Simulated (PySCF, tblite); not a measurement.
# C₄H₁₁Al₂BrF₂: geometry, infrared bands and NMR shifts

Wanted: the infrared bands and NMR shifts of C₄H₁₁Al₂BrF₂ (`C[C](C)(C)[Al@H-]1[F+][Al@@H-]([Br])[F+]1`), by calculation.

Computed with tblite 0.8.0 and PySCF 2.14.0, with density-fitted response routines of our own, on a single molecule in the gas phase. Atoms count from 0, in the outputs and in this text.

**1. Starting geometry**

20 atoms, charge 0, multiplicity 1; geometry from: force field or distance geometry start.

Bonds of the start (Å): C0–C1 1.52, C1–C2 1.52, C1–C3 1.50, C1–Al4 2.00, Al4–F5 1.79, F5–Al6 1.82, Al6–Br7 2.36, Al6–F8 1.79, F8–Al4 1.82, C0–H9 1.12, C0–H10 1.09, C0–H11 1.11, C2–H12 1.12, C2–H13 1.12, C2–H14 1.12, C3–H15 1.11, C3–H16 1.11, C3–H17 1.12, Al4–H18 1.59, Al6–H19 1.61.

**2. Geometry optimisation with GFN2-xTB**

The job: settings as JSON, then the geometry in Å.

```
{"job": {"kind": "relax", "xc": "GFN2-xTB", "basis": "xTB"}, "charge": 0, "multiplicity": 1}
C     -0.495700     0.856300    -1.688400
C     -0.856000     0.039900    -0.463300
C     -2.004600     0.667700     0.302600
C     -1.276500    -1.358100    -0.795200
Al     0.753000     0.116300     0.719100
F      1.740300    -1.371900     0.775700
Al     3.199800    -0.289600     0.697800
Br     4.989100    -1.145700    -0.578500
F      2.148600     0.898000    -0.142200
H     -0.044700     1.794100    -1.280800
H      0.246500     0.341000    -2.301000
H     -1.389400     1.131900    -2.279900
H     -1.695300     0.938900     1.339200
H     -2.853000    -0.052700     0.418000
H     -2.372500     1.556000    -0.272800
H     -2.343600    -1.370600    -1.118100
H     -0.693600    -1.812600    -1.617700
H     -1.219300    -2.040700     0.095500
H      0.514100     0.861200     2.103100
H      3.647700     0.251300     2.141800
```

Started as:

```sh
$ OMP_NUM_THREADS=1 python probes_run.py task.json out
```

One launch serves the whole session: the jobs run in the order shown.

**Question.** This job is followed by: GFN2-xTB harmonic vibrations, gas phase; GIAO PBE0/pcSseg-1 NMR shielding, non-relativistic, gas phase. Predict these results of the whole session: strongest single infrared mode (GFN2-xTB); zero-point energy (GFN2-xTB); ¹³C shifts against TMS (PBE0/pcSseg-1, means over atoms taken as alike); ¹H shifts against TMS (PBE0/pcSseg-1, means over atoms taken as alike); ²⁷Al shifts against AlH4- (PBE0/pcSseg-1); ¹⁹F shifts against CFCl3 (PBE0/pcSseg-1, means over atoms taken as alike); ⁷⁹Br shifts against HBr (PBE0/pcSseg-1).

As calculated:

```
                                                                 quantity                 value
                                strongest single infrared mode (GFN2-xTB)  595 cm⁻¹, 658 km/mol
                                             zero-point energy (GFN2-xTB)         86.7 kcal/mol
  ¹³C shifts against TMS (PBE0/pcSseg-1, means over atoms taken as alike)        30.2, 21.1 ppm
   ¹H shifts against TMS (PBE0/pcSseg-1, means over atoms taken as alike)  4.20, 4.18, 1.18 ppm
                                ²⁷Al shifts against AlH4- (PBE0/pcSseg-1)        69.8, 50.4 ppm
¹⁹F shifts against CFCl3 (PBE0/pcSseg-1, means over atoms taken as alike)            -165.6 ppm
                                  ⁷⁹Br shifts against HBr (PBE0/pcSseg-1)               -95 ppm
```

What this shows: Relaxing lowered the energy by 0.951 eV in 142 steps; the close pair that moved most is Al4–Al6, from 2.480 to 2.815 Å. The lowest mode is slightly imaginary (14i cm⁻¹), a soft motion within the noise of the Hessian, so the minimum is not strictly shown. The strongest single mode, at 595 cm⁻¹, has its largest shares on H19, H18 and Al4 (the list is cut at 3 atoms). Unscaled tight-binding wavenumbers are off by several per cent, some by more. Its intensities can rank the bands wrongly. At PBE0/pcSseg-1: The widest tensor belongs to Br7: span 545 ppm, with a paramagnetic part of -408 ppm. Spin-orbit coupling is left out, which matters for shieldings and couplings at and beside the heavy atoms.

Wall-clock with 20 atoms in the input: PBE0/pcSseg-1 NMR shielding in PySCF, 1.9 min, on one thread of Arm Neoverse N1. The hosts were shared with other jobs, which can slow a run.
